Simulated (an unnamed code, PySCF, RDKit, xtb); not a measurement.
# CH3CuNSe−: a search for the lowest isomer, part 2 of 2

Only the formula CH3CuNSe− is given (charge -1). Aim: find the structure of lowest free energy at 298.15 K, then its properties.

xtb, the unnamed code and PySCF; isolated molecules.

### Step 11. c829b at CCSD(T)/def2-SVPD

Contents of input.yaml:

```yaml
crystal:
  periodic: [false, false, false]
  atoms:
    - {symbol: C, position_ang: [-1.012619, 0.422890, -0.479384]}
    - {symbol: Cu, position_ang: [-0.193076, -1.930900, 1.593478]}
    - {symbol: "N", position_ang: [-1.447390, 1.262617, -1.336000]}
    - {symbol: Se, position_ang: [-1.731477, -1.278404, -0.042303]}
    - {symbol: H, position_ang: [-2.284820, 0.893328, -1.794381]}
    - {symbol: H, position_ang: [-0.110306, 0.695608, 0.089521]}
    - {symbol: H, position_ang: [0.832120, -2.338459, 2.667072]}
basis:
  gaussian: {orbitals: def2-SVPD}
total_charge: -1
correlation: {method: ccsd_t, frozen_orbitals: {Cu: 5, Se: 9, C: 1, H: 0, "N": 1}}
```

Started as:

```console
dft run input.yaml --threads 2 --pin off --max-ram 4350MiB --events-out events.jsonl --progress --plain --runs-dir runs
```

Log, shortened:

```text
Warning: RAYON_NUM_THREADS=2 ignored (pool sized by the plan → 2); use --threads N
Functional definition: HF
  name "HF"
[...]
1391 factors; integrals over basis functions are off by at most 8.5e-4 eV
[...]
mean field -112445.32631741 eV, -4132.2895239850 hartree, gradient 1.8e-6 eV, S^2 0.000000; 0 other end points of the search recorded, 0 dependent functions left out
16 core orbitals not correlated: weight in the atoms' cores, before any rotation towards them, 1.000 or more for the frozen orbitals, at most 0.000 for the correlated occupied ones
reference -112445.32631741 eV, -4132.2895239850 hartree; 24, 24 occupied and 99, 99 virtual orbitals, 1391 factors
second order -27.14718015 eV of doubles, -0.00000000 eV of singles
cycle   1  -24.65362902 eV  change     2.5e0 eV  update   2.4e-1
[...]
cycle  15  -26.23131962 eV  change    1.9e-5 eV  update   1.2e-5
perturbative correction -1.18474657 eV, -0.0435386334 hartree
Total energy: -112472.74238360 eV, -4133.2970458342 hartree
```

Wall time 53 s (2 threads of Arm Neoverse V2, shared host); peak memory 1.1 GiB.

### Step 12. Free energies and the winner

Energies in kcal/mol from c001; G adds the thermal terms to the CCSD(T)/def2-SVPD + MP2/def2-TZVPPD - MP2/def2-SVPD energy. The columns left of the relaxed level are at the tight-binding geometries.

```tsv
label	SMILES	spin	GFN2-xTB	HF/STO-3G	r2SCAN-D4/def2-SVPD	PBE0-D3(BJ)/def2-SVPD	HF/def2-SVPD	MP2/def2-SVPD	CCSD(T)/def2-SVPD + MP2/def2-TZVPPD - MP2/def2-SVPD	G	share at equilibrium	T1
c001	[CuH][NH][CH][Se] ‡	singlet	0.0	0.0	0.0	0.0	0.0	0.0	0.0	0.0	98.0 %	0.024
c829b	[NH][CH][Se][CuH] ‡	singlet	21.4	-9.9	6.6	4.5	3.4	9.6	3.7	2.3	2.0 %	0.022
c829a	[NH][CH][Se][CuH] ‡	singlet	27.4	-4.6	10.9	8.5	7.6	13.6	7.9	6.4	< 0.1 %	0.022
```

‡ marks the bonded skeleton alone, with all bonds drawn single: no Lewis structure was assigned that passes a check against the bond lengths.

Lowest found: c001, `[CuH][NH][CH][Se]` ‡, a singlet of point group Cs. Bond lengths: C1–N3 1.301 Å, Cu2–N3 1.909 Å, C1–Se4 1.845 Å, N3–H5 1.020 Å, Cu2–H6 1.527 Å, C1–H7 1.100 Å. Angles: C1–N3–Cu2 128.4°, N3–C1–Se4 128.2°, C1–N3–H5 110.5°, Cu2–N3–H5 121.1°, N3–C1–H7 115.0°, Se4–C1–H7 116.9°, N3–Cu2–H6 179.9°.

```xyz
7

C    -0.7868   -0.8933    0.9876
Cu    1.1143   -0.6626   -1.1930
N     0.3361   -0.4182    0.5327
Se   -1.5331   -0.6527    2.6573
H     0.8005    0.1449    1.2456
H     1.7346   -0.8596   -2.5738
H    -1.3505   -1.5144    0.2760
```

‡ marks the bonded skeleton alone, with all bonds drawn single: no Lewis structure was assigned that passes a check against the bond lengths.

### Step 13. Density, orbitals and dipole (PBE0/def2-TZVPD)

Contents of input.yaml:

```yaml
crystal:
  periodic: [false, false, false]
  atoms:
    - {symbol: C, position_ang: [-0.786756, -0.893299, 0.987617]}
    - {symbol: Cu, position_ang: [1.114346, -0.662558, -1.192960]}
    - {symbol: "N", position_ang: [0.336098, -0.418179, 0.532725]}
    - {symbol: Se, position_ang: [-1.533086, -0.652680, 2.657342]}
    - {symbol: H, position_ang: [0.800511, 0.144917, 1.245610]}
    - {symbol: H, position_ang: [1.734619, -0.859552, -2.573818]}
    - {symbol: H, position_ang: [-1.350521, -1.514367, 0.275984]}
basis:
  gaussian:
    orbitals: def2-TZVPD
hamiltonian:
  xc: {name: PBE0}
total_charge: -1
output: {forces: true, orbitals: {seedname: orbitals}}
```

Started as:

```console
dft run input.yaml --threads 2 --pin off --max-ram 4350MiB --events-out events.jsonl --progress --plain --runs-dir runs
```

Log, shortened:

```text
Warning: RAYON_NUM_THREADS=2 ignored (pool sized by the plan → 2); use --threads N
Functional definition: PBE0
  name "PBE0"
[...]
1507 factors; their error is unknown
[...]
mean field -112552.32013626 eV, -4136.2214743049 hartree, gradient 2.6e-5 eV, S^2 0.000000; 0 other end points of the search recorded, 0 dependent functions left out
[...]
reference -112552.32017946 eV, -4136.2214758923 hartree; 40, 40 occupied and 166, 166 virtual orbitals, 1507 factors
Total energy: -112552.32017946 eV, -4136.2214758923 hartree
Atom 0 at    -0.786756    -0.893299     0.987617 Å, force     0.030750    -0.040032    -0.142778 eV/Å
Atom 1 at     1.114346    -0.662558    -1.192960 Å, force     0.074109    -0.012811    -0.138461 eV/Å
Atom 2 at     0.336098    -0.418179     0.532725 Å, force    -0.156877    -0.028611     0.156647 eV/Å
Atom 3 at    -1.533086    -0.652680     2.657342 Å, force     0.022733    -0.012848    -0.064251 eV/Å
Atom 4 at     0.800511     0.144917     1.245610 Å, force    -0.080211    -0.077925    -0.075948 eV/Å
Atom 5 at     1.734619    -0.859552    -2.573818 Å, force    -0.021076     0.016411     0.070785 eV/Å
Atom 6 at    -1.350521    -1.514367     0.275984 Å, force     0.130573     0.155817     0.194005 eV/Å
Dipole moment:    -0.097252     0.079740     0.336676 e Å
```

It took 7.5 s on 2 threads of Arm Neoverse V2, shared host; peak memory 0.68 GiB.

### Step 14. Frequencies after a tight-binding relaxation (GFN2-xTB)

Contents of start.xyz:

```xyz
7
c001
C     -0.786756    -0.893299     0.987617
Cu     1.114346    -0.662558    -1.192960
N      0.336098    -0.418179     0.532725
Se    -1.533086    -0.652680     2.657342
H      0.800511     0.144917     1.245610
H      1.734619    -0.859552    -2.573818
H     -1.350521    -1.514367     0.275984
```

Started as:

```console
xtb start.xyz --gfn 2 --ohess tight --chrg -1
```

Log, shortened:

```text
* xtb version 6.7.1
[...]
          :  # basis functions                  31          :
[...]
          :  # electrons                        30          :
[...]
          :  Hamiltonian                  GFN2-xTB          :
[...]
          :  net charge                         -1          :
          :  unpaired electrons                  0          :
[...]
   *** convergence criteria satisfied after 13 iterations ***
[...]
   *** GEOMETRY OPTIMIZATION CONVERGED AFTER 10 ITERATIONS ***
[...]
   *** convergence criteria satisfied after 3 iterations ***
[...]
         ::                     SUMMARY                     ::
         :::::::::::::::::::::::::::::::::::::::::::::::::::::
         :: total energy             -13.958110905892 Eh    ::
         :: gradient norm              0.000343830516 Eh/a0 ::
         :: HOMO-LUMO gap              1.197261959230 eV    ::
         ::.................................................::
         :: SCC energy               -14.047982918145 Eh    ::
         :: -> isotropic ES            0.089550224772 Eh    ::
         :: -> anisotropic ES          0.004883359397 Eh    ::
         :: -> anisotropic XC         -0.018462753930 Eh    ::
         :: -> dispersion             -0.004599949460 Eh    ::
         :: repulsion energy           0.089872012253 Eh    ::
         :: add. restraining           0.000000000000 Eh    ::
         :: total charge              -0.999999999825 e     ::
         :::::::::::::::::::::::::::::::::::::::::::::::::::::
[...]
        15        2.0000           -0.1635683              -4.4509 (HOMO)
        16                         -0.1195697              -3.2537 (LUMO)
[...]
     #   Z          covCN         q      C6AA      α(0)
     1   6          2.819     0.186    24.025     8.031
     2  29          1.716    -0.182   152.493    28.119
     3   7          2.617    -0.187    25.061     7.435
     4  34          1.022    -0.806   254.756    27.970
     5   1          0.859     0.169     1.281     1.773
     6   1          0.906    -0.198    10.656     5.107
     7   1          0.925     0.018     2.769     2.602
[...]
          | TOTAL ENERGY              -13.958110905892 Eh   |
          | TOTAL ENTHALPY            -13.914889084800 Eh   |
          | TOTAL FREE ENERGY         -13.953215551535 Eh   |
          | GRADIENT NORM               0.000343831005 Eh/α |
[...]
```

### Step 15. Electronic excitations (TD-PBE0/def2-SVPD)

An in-house driver calls PySCF's response routines at TD-PBE0/def2-SVPD; it has no typed input.

Log:

```text
coarse grid: 32488 points
cycle   1  E = -4135.1204522269  dE = -6.783e-01  |g| = 1.877e+00  |ddm| = 4.033e+00
cycle   2  E = -4134.3604481863  dE =  7.600e-01  |g| = 2.537e+00  |ddm| = 6.038e+00
cycle   3  E = -4135.5764553032  dE = -1.216e+00  |g| = 3.322e-01  |ddm| = 4.836e+00
cycle   4  E = -4135.5827919384  dE = -6.337e-03  |g| = 2.199e-01  |ddm| = 6.373e-01
cycle   5  E = -4135.5936582151  dE = -1.087e-02  |g| = 3.568e-02  |ddm| = 2.395e-01
cycle   6  E = -4135.5940617857  dE = -4.036e-04  |g| = 7.604e-03  |ddm| = 6.990e-02
cycle   7  E = -4135.5940781672  dE = -1.638e-05  |g| = 3.751e-03  |ddm| = 1.273e-02
cycle   8  E = -4135.5940800912  dE = -1.924e-06  |g| = 1.654e-03  |ddm| = 4.139e-03
final grid: 64432 points
cycle   9  E = -4135.5940665009  dE =  2.322e-06  |g| = 4.331e-03  |ddm| = 8.350e-03
cycle  10  E = -4135.5940491824  dE =  1.732e-05  |g| = 1.183e-02  |ddm| = 2.260e-02
cycle  11  E = -4135.5940692310  dE = -2.005e-05  |g| = 3.301e-04  |ddm| = 1.665e-02
cycle  12  E = -4135.5940692601  dE = -2.906e-08  |g| = 5.581e-05  |ddm| = 3.887e-04
cycle  13  E = -4135.5940692608  dE = -6.739e-10  |g| = 1.173e-05  |ddm| = 6.827e-05
converged SCF energy = -4135.5940692608

Static polarisability (au): isotropic 108.053, principal 81.932 91.860 150.366

Singlet excitations
state   eV       nm        f      main configurations
  1   3.4992    354.3   0.00041   H->L 0.95
  2   4.0791    303.9   0.02850   H-2->L 0.96
  3   4.1787    296.7   0.23554   H-1->L 0.87
  4   4.4045    281.5   0.01603   H->L+1 0.76, H->L+3 0.10
  5   4.4602    278.0   0.00004   H-1->L+1 0.94
  6   4.5063    275.1   0.11656   H-2->L+1 0.82
  7   4.6400    267.2   0.00681   H-1->L+2 0.93
  8   4.6786    265.0   0.14904   H->L+3 0.72, H->L+2 0.19

Triplet excitations (Tamm-Dancoff, eV): 3.0938 3.3134 3.7799
```

The roots found:

```tsv
excited state	energy (eV)	strength
1	3.499	0.0004
2	4.079	0.0285
3	4.179	0.2355
4	4.404	0.0160
5	4.460	0.0000
6	4.506	0.1166
7	4.640	0.0068
8	4.679	0.1490
```

### Step 16. NMR shieldings (GIAO PBE0/pcSseg-1)

An in-house driver calls PySCF's response routines at GIAO PBE0/pcSseg-1; it has no typed input.

Log:

```text
coarse grid: 32488 points
cycle   1  E = -4134.5529151641  dE = -1.270e-01  |g| = 3.721e+00  |ddm| = 2.967e+00
cycle   2  E = -4128.7070609916  dE =  5.846e+00  |g| = 7.587e+00  |ddm| = 6.206e+00
cycle   3  E = -4135.4519271933  dE = -6.745e+00  |g| = 1.351e+00  |ddm| = 5.910e+00
cycle   4  E = -4135.3345606021  dE =  1.174e-01  |g| = 1.227e+00  |ddm| = 2.472e+00
cycle   5  E = -4135.7171817805  dE = -3.826e-01  |g| = 2.417e-01  |ddm| = 1.481e+00
cycle   6  E = -4135.7290561109  dE = -1.187e-02  |g| = 1.334e-01  |ddm| = 3.556e-01
cycle   7  E = -4135.7333817086  dE = -4.326e-03  |g| = 4.788e-02  |ddm| = 1.614e-01
cycle   8  E = -4135.7338571874  dE = -4.755e-04  |g| = 1.288e-02  |ddm| = 4.376e-02
cycle   9  E = -4135.7338891325  dE = -3.195e-05  |g| = 2.402e-03  |ddm| = 1.365e-02
cycle  10  E = -4135.7338905701  dE = -1.438e-06  |g| = 4.909e-04  |ddm| = 3.002e-03
final grid: 64432 points
cycle  11  E = -4135.7338952120  dE =  1.217e-07  |g| = 1.341e-03  |ddm| = 1.702e-03
cycle  12  E = -4135.7338939693  dE =  1.243e-06  |g| = 4.027e-03  |ddm| = 2.705e-03
cycle  13  E = -4135.7338953969  dE = -1.428e-06  |g| = 2.762e-04  |ddm| = 1.871e-03
cycle  14  E = -4135.7338954178  dE = -2.096e-08  |g| = 4.154e-05  |ddm| = 2.952e-04
cycle  15  E = -4135.7338954181  dE = -3.138e-10  |g| = 1.506e-05  |ddm| = 5.726e-05
converged SCF energy = -4135.7338954181

GIAO shielding tensors (ppm)
atom      isotropic    diamagn.    paramagn.     s11        s22        s33       span
  0 C      -29.050     247.534    -276.585   -184.505    -25.637    122.991    307.496
  1 Cu    1190.274    2401.835   -1211.561    577.921    668.685   2324.216   1746.295
  2 N       13.004     321.550    -308.546   -178.901     51.729    166.184    345.085
  3 Se    1343.371    3000.972   -1657.601    723.635   1413.723   1892.754   1169.119
  4 H       23.776      32.282      -8.506     21.438     22.061     27.828      6.390
  5 H       31.876      29.697       2.179     25.838     26.630     43.160     17.323
  6 H       21.997      29.400      -7.402     17.270     17.384     31.338     14.069
```

Isotropic shieldings (absolute, not shifts; non-relativistic, which misses 10 ppm and more beside bromine and heavier atoms):

```tsv
atoms	shielding (ppm)
C1	-29.1
Cu2	1190.3
N3	13.0
Se4	1343.4
H5	23.78
H6	31.88
H7	22.00
```

### Step 17. One electron fewer at the same geometry (PBE0/def2-TZVPD)

input.yaml: that of step 13 with these lines changed.

```diff
@@ -5,3 +5,3 @@
     - {symbol: Cu, position_ang: [1.114346, -0.662558, -1.192960]}
-    - {symbol: "N", position_ang: [0.336098, -0.418179, 0.532725]}
+    - {symbol: N, position_ang: [0.336098, -0.418179, 0.532725]}
     - {symbol: Se, position_ang: [-1.533086, -0.652680, 2.657342]}
@@ -15,3 +15,4 @@
   xc: {name: PBE0}
-total_charge: -1
-output: {forces: true, orbitals: {seedname: orbitals}}
+magnetization:
+  spin_polarized: true
+  initial_magnetization: 1
```

Started as:

```console
dft run input.yaml --threads 2 --pin off --max-ram 4350MiB --events-out events.jsonl --progress --plain --runs-dir runs
```

Log:

```text
Warning: RAYON_NUM_THREADS=2 ignored (pool sized by the plan → 2); use --threads N
Functional definition: PBE0
  name "PBE0"
  parameter a = 0.25
  parameter kappa = 0.804
  parameter beta = 0.06672455060314922
  exchange = (1 - a)*pbe_x(kappa = kappa, mu = beta*pi^2/3) + a*exact_x
  correlation = pbe_c(beta = beta)
1507 factors; their error is unknown
mean field evaluation 1: about -112534.7603 eV, gradient 6.1e1 eV
mean field evaluation 2: about -111205.0816 eV, gradient 3.8e2 eV
mean field evaluation 4: about -112544.7401 eV, gradient 3.0e1 eV
mean field evaluation 8: about -112546.7319 eV, gradient 1.9e1 eV
mean field evaluation 16: about -112548.7662 eV, gradient 3.0e-1 eV
mean field evaluation 32: about -112548.7415 eV, gradient 2.9e-1 eV
mean field evaluation 64: about -112548.7007 eV, gradient 8.6e-1 eV
mean field -112548.76639735 eV, -4136.0908768086 hartree, gradient 6.2e-6 eV, S^2 0.758912; 7 other end points of the search recorded, 0 dependent functions left out
reference -112548.76644338 eV, -4136.0908785004 hartree; 40, 39 occupied and 166, 167 virtual orbitals, 1507 factors
Total energy: -112548.76644338 eV, -4136.0908785004 hartree
```

It took 2 min on 2 threads of Arm Neoverse V2, shared host; peak memory 1.3 GiB.

Difference from the parent: 3.55 eV.

### Step 18. The triplet at the same geometry (PBE0/def2-TZVPD)

input.yaml: that of step 17 with these lines changed.

```diff
@@ -13,6 +13,7 @@
     orbitals: def2-TZVPD
-hamiltonian:
-  xc: {name: PBE0}
+total_charge: -1
 magnetization:
   spin_polarized: true
-  initial_magnetization: 1
+  initial_magnetization: 2
+hamiltonian:
+  xc: pbe0
```

Started as:

```console
dft run input.yaml --threads 2 --pin off --max-ram 4350MiB --events-out events.jsonl --progress --plain --runs-dir runs
```

Log:

```text
Warning: RAYON_NUM_THREADS=2 ignored (pool sized by the plan → 2); use --threads N
Functional definition: PBE0
  name "PBE0"
  parameter a = 0.25
  parameter kappa = 0.804
  parameter beta = 0.06672455060314922
  exchange = (1 - a)*pbe_x(kappa = kappa, mu = beta*pi^2/3) + a*exact_x
  correlation = pbe_c(beta = beta)
1507 factors; their error is unknown
mean field evaluation 1: about -112521.9871 eV, gradient 1.1e2 eV
mean field evaluation 2: about -112263.6800 eV, gradient 2.9e2 eV
mean field evaluation 4: about -112451.6166 eV, gradient 9.5e1 eV
mean field evaluation 8: about -112548.7760 eV, gradient 1.7e0 eV
mean field evaluation 16: about -112549.1995 eV, gradient 1.8e-2 eV
mean field evaluation 32: about -112549.1995 eV, gradient 3.9e-5 eV
mean field -112549.19947095 eV, -4136.1067919698 hartree, gradient 1.4e-5 eV, S^2 2.009658; 7 other end points of the search recorded, 0 dependent functions left out
reference -112549.19951547 eV, -4136.1067936059 hartree; 41, 39 occupied and 165, 167 virtual orbitals, 1507 factors
Total energy: -112549.19951547 eV, -4136.1067936059 hartree
```

It took 38 s on 2 threads of Arm Neoverse V2, shared host; peak memory 1.3 GiB.

It lies 3.12 eV above the singlet.

### Step 19. Summary of results

This closing draws on all 2 parts.

| quantity | value |
| --- | --- |
| lowest structure found | [CuH][NH][CH][Se] ‡, singlet, Cs |
| next finalist | [NH][CH][Se][CuH] ‡, singlet, 2.3 kcal/mol higher in G |
| share at equilibrium, among the finalists | 98.0 % |
| funnel | 86 starts, 53 minima at GFN2-xTB, 7 screening runs, 3 relaxed, 3 ranked |
| harmonic wavenumbers, lowest and highest (PBE0-D3(BJ)/def2-SVPD) | 96 and 3518 cm⁻¹ |
| rotational constants, same geometry | 1.965, 0.02125, 0.02102 cm⁻¹ |
| HOMO energy (PBE0/def2-TZVPD) | -1.76 eV |
| LUMO energy (PBE0/def2-TZVPD) | 3.11 eV |
| HOMO–LUMO gap (to an unbound level, set by the basis) (PBE0/def2-TZVPD) | 4.86 eV |
| lowest excitation (TD-PBE0/def2-SVPD) | 3.50 eV (f = 0.000) |
| strongest of the states computed, same level | 4.18 eV (f = 0.236) |
| lowest triplet excitation, same level, Tamm-Dancoff | 3.09 eV |
| vertical detachment energy | 3.55 eV |
| vertical triplet less singlet | +3.12 eV |

In words: `[CuH][NH][CH][Se]` ‡ comes out lowest. The margin, 2.3 kcal/mol, is modest. GFN2-xTB, r2SCAN-D4/def2-SVPD, PBE0-D3(BJ)/def2-SVPD, HF/def2-SVPD and MP2/def2-SVPD already put its bonding pattern lowest among the structures in one piece; HF/STO-3G favours the singlet [NH][CH][Se][CuH] ‡. A large T1 diagnostic among the finalists warns that one reference determinant may not suffice. It concerns: the winner; the finalist [NH][CH][Se][CuH] ‡ (singlet); the finalist [NH][CH][Se][CuH] ‡ (singlet). In an anion, excitations above the detachment energy lie in the continuum and hang on the basis, so they needn't be bound states. Lowest found is not proven lowest: the search is finite, and each finalist counts with one conformer. Patterns outside the rules of the enumeration were met only by chance.

‡ marks the bonded skeleton alone, with all bonds drawn single: no Lewis structure was assigned that passes a check against the bond lengths.
